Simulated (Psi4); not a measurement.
**B3LYP/6-31G(d) (spherical functions) run of Si2H2OF2 (SMILES F[Si]1(F)O[SiH2]1)**

What is the vertical singlet–triplet gap of Si2H2OF2 at B3LYP/6-31G* (spherical functions)? 

Program for the calculation: Psi4 1.11.

## (1) The system as given

The species is Si2H2OF2 (7 atoms), meant as a singlet with charge 0. As SMILES, `F[Si]1(F)O[SiH2]1`. The shape is that of a PBE0-D4/def2-TZVP optimisation.

Bond lengths: F1–Si2 1.578 Å, Si2–F3 1.578 Å, Si2–O4 1.648 Å, Si2–Si5 2.174 Å, O4–Si5 1.718 Å, Si5–H6 1.482 Å, Si5–H7 1.482 Å. Some angles: F1–Si2–F3 105.1°, F1–Si2–O4 114.7°, F1–Si2–Si5 127.3°, F3–Si2–O4 114.7°, F3–Si2–Si5 127.3°, O4–Si2–Si5 51.2°, Si2–O4–Si5 80.4°, Si2–Si5–O4 48.4°, Si2–Si5–H6 124.7°, Si2–Si5–H7 124.7°.

## (2) Energy and gradient at B3LYP/6-31G(d) (spherical functions)

f2h2osi2.xyz reads:

```xyz
7
F2H2OSi2
F      0.424200    -1.612100     1.693800
Si     0.037900    -1.026000     0.280100
F     -0.194200    -2.288000    -0.639100
O      1.103500     0.077900    -0.322100
Si    -0.304800     1.058600    -0.232800
H     -0.202300     2.188800     0.720000
H     -0.802800     1.532800    -1.545500
```

run_ase.py reads:

```python
import numpy as np
from ase.calculators.psi4 import Psi4
from ase.io import read

a = read('f2h2osi2.xyz')
calc = Psi4(atoms=a, method='b3lyp', basis='6-31G*', memory='2200MB', num_threads=1, charge=0, multiplicity=1, label='f2h2osi2', reference='rks')
calc.psi4.set_options({'puream': True, 'e_convergence': 1e-09, 'd_convergence': 1e-08, 'scf_type': 'pk', 'dft_radial_points': 99, 'dft_spherical_points': 590})
a.calc = calc

forces = a.get_forces()
print(f'energy: {a.get_potential_energy():.6f} eV')
print('forces / eV A^-1')
print(np.round(forces, 5))
```

Launch:

```bash
$ python run_ase.py
```

f2h2osi2.dat:

```text
[...]
  Running in c1 symmetry.
[...]
  Nuclear repulsion =  309.676526440965517
[...]
  Multiplicity = 1
[...]
  Nalpha       = 28
  Nbeta        = 28
[...]
    Number of basis functions: 82
[...]
   @RKS iter   1:  -854.97237889500047   -1.69240e-01   9.92366e-03 DIIS/ADIIS
[...]
   @RKS iter  12:  -855.22575312112758   -1.02318e-12   8.59483e-09 DIIS
[...]
    Orbital Energies [Eh]
    ---------------------
    Doubly Occupied:
       1A    -66.220637     2A    -66.165892     3A    -24.708537
       4A    -24.708526     5A    -19.157227     6A     -5.369385
       7A     -5.325971     8A     -3.729041     9A     -3.728489
      10A     -3.726999    11A     -3.685822    12A     -3.683272
      13A     -3.682217    14A     -1.218373    15A     -1.197519
      16A     -1.009706    17A     -0.571405    18A     -0.552499
      19A     -0.507233    20A     -0.483441    21A     -0.471033
      22A     -0.441572    23A     -0.438903    24A     -0.432158
      25A     -0.407772    26A     -0.400548    27A     -0.334456
      28A     -0.268815
[...]
  @RKS Final Energy:  -855.22575312112758
   => Energetics <=
    Nuclear Repulsion Energy =            309.6765264409655174
    One-Electron Energy =               -1802.8499213366580989
    Two-Electron Energy =                 696.3201142057049537
    DFT Exchange-Correlation Energy =     -58.3724724311399683
    Empirical Dispersion Energy =           0.0000000000000000
    VV10 Nonlocal Energy =                  0.0000000000000000
    Total Energy =                       -855.2257531211275818
[...]
 Multipole Moments:
 ------------------------------------------------------------------------------------
     Multipole            Electronic (a.u.)      Nuclear  (a.u.)        Total (a.u.)
 ------------------------------------------------------------------------------------
 L = 1.  Multiply by 2.5417464519 to convert [e a0] to [Debye]
 Dipole X            :          0.5160997           -1.1641693           -0.6480696
 Dipole Y            :         -6.5323770            7.1914608            0.6590838
 Dipole Z            :          1.7553432           -1.7743852           -0.0190420
 Magnitude           :                                                    0.9245260
[...]
  -Total Gradient:
     Atom            X                  Y                   Z
    ------   -----------------  -----------------  -----------------
       1       -0.003087876222     0.005451553177    -0.014792302797
       2        0.006026897701    -0.006107006868     0.000200050194
       3        0.003350791330     0.012459138387     0.009502143487
       4       -0.016679412703    -0.001157799194     0.004757880249
       5        0.009110514406    -0.009457015044     0.000366275875
       6        0.000549051620    -0.000768157525    -0.000398269408
       7        0.000753496993    -0.000514726043     0.000385340138
[...]
```

On the terminal:

```text
energy: -23271.878106 eV
forces / eV A^-1
[[ 0.15878 -0.28033  0.76065]
 [-0.30992  0.31403 -0.01029]
 [-0.1723  -0.64067 -0.48862]
 [ 0.85769  0.05954 -0.24466]
 [-0.46848  0.4863  -0.01883]
 [-0.02823  0.0395   0.02048]
 [-0.03875  0.02647 -0.01981]]
```

It took 13 s on 1 thread of Intel Xeon 6975P-C (Granite Rapids), shared host; peak memory 1 GiB.

## (3) The triplet: a single-point energy at UB3LYP/6-31G(d) (spherical functions)

f2h2osi2.xyz is that of step 2.

run.py reads:

```python
import numpy as np
from ase.calculators.psi4 import Psi4
from ase.io import read

mol = read('f2h2osi2.xyz')
calc = Psi4(atoms=mol, method='b3lyp', basis='6-31G*', memory='2200MB', num_threads=1, charge=0, multiplicity=3, label='calc', reference='uks')
calc.psi4.set_options({'puream': True, 'e_convergence': 1e-09, 'd_convergence': 1e-08, 'scf_type': 'pk', 'dft_radial_points': 99, 'dft_spherical_points': 590, 'maxiter': 100})
mol.calc = calc

print(f'energy: {mol.get_potential_energy():.6f} eV')
```

Launch:

```bash
$ python run.py
```

calc.dat:

```text
[...]
  Running in c1 symmetry.
[...]
  Nuclear repulsion =  309.676526440965517
[...]
  Multiplicity = 3
[...]
  Nalpha       = 29
  Nbeta        = 27
[...]
    Number of basis functions: 82
[...]
   @UKS iter   1:  -854.87232129411041   -6.91822e-02   8.95461e-03 ADIIS/DIIS
[...]
   @UKS iter  15:  -855.07937292011866   -5.68434e-13   1.85930e-09 DIIS
[...]
   @S^2 Observed:                2.003927933E+00
[...]
    Orbital Energies [Eh]
    ---------------------
    Alpha Occupied:
       1A    -66.232019     2A    -66.163034     3A    -24.714676
       4A    -24.714660     5A    -19.225797     6A     -5.385505
       7A     -5.326545     8A     -3.745146     9A     -3.743158
      10A     -3.742880    11A     -3.687718    12A     -3.684326
      13A     -3.681414    14A     -1.226869    15A     -1.205946
      16A     -1.071975    17A     -0.602252    18A     -0.576484
      19A     -0.519614    20A     -0.513072    21A     -0.481392
      22A     -0.467479    23A     -0.454196    24A     -0.443700
      25A     -0.439007    26A     -0.418961    27A     -0.355597
      28A     -0.331037    29A     -0.131002
    Alpha Virtual:
[...]
  @UKS Final Energy:  -855.07937292011866
   => Energetics <=
    Nuclear Repulsion Energy =            309.6765264409655174
    One-Electron Energy =               -1801.9439116996809389
    Two-Electron Energy =                 695.5504084675179683
    DFT Exchange-Correlation Energy =     -58.3623961289211479
    Empirical Dispersion Energy =           0.0000000000000000
    VV10 Nonlocal Energy =                  0.0000000000000000
    Total Energy =                       -855.0793729201186579
  UHF NO Occupations:
  HONO-2 :   27  A 1.9989322
  HONO-1 :   28  A 1.0000000
[...]
 Multipole Moments:
 ------------------------------------------------------------------------------------
     Multipole            Electronic (a.u.)      Nuclear  (a.u.)        Total (a.u.)
 ------------------------------------------------------------------------------------
 L = 1.  Multiply by 2.5417464519 to convert [e a0] to [Debye]
 Dipole X            :          0.8914330           -1.1641693           -0.2727363
 Dipole Y            :         -6.8704142            7.1914608            0.3210466
 Dipole Z            :          1.7537914           -1.7743852           -0.0205938
 Magnitude           :                                                    0.4217584
[...]
```

Standard output:

```text
energy: -23267.894898 eV
```

It took 16 s on 1 thread of Intel Xeon 6975P-C (Granite Rapids), shared host; peak memory 1 GiB.

## (4) Outcome

At B3LYP/6-31G* (spherical functions):

| quantity | value |
| --- | --- |
| singlet: total energy | -855.22575 Eh |
| singlet: dipole moment | 2.35 D |
| singlet: HOMO energy | -7.31 eV |
| singlet: LUMO energy | -1.47 eV |
| singlet: HOMO–LUMO gap | 5.84 eV |
| singlet: largest force on an atom | 0.894 eV/Å |
| triplet: total energy | -855.07937 Eh |
| triplet: dipole moment | 1.07 D |
| triplet: HOMO energy (highest over α and β) | -3.56 eV |
| triplet: ⟨S²⟩ | 2.004 |
| vertical energy of the triplet above the singlet | 3.983 eV |

**Reading.** At this shape the triplet lies 3.98 eV (92 kcal/mol) above the singlet. The largest force (singlet) is 0.89 eV/Å: the shape isn't a stationary point for this species at this level.
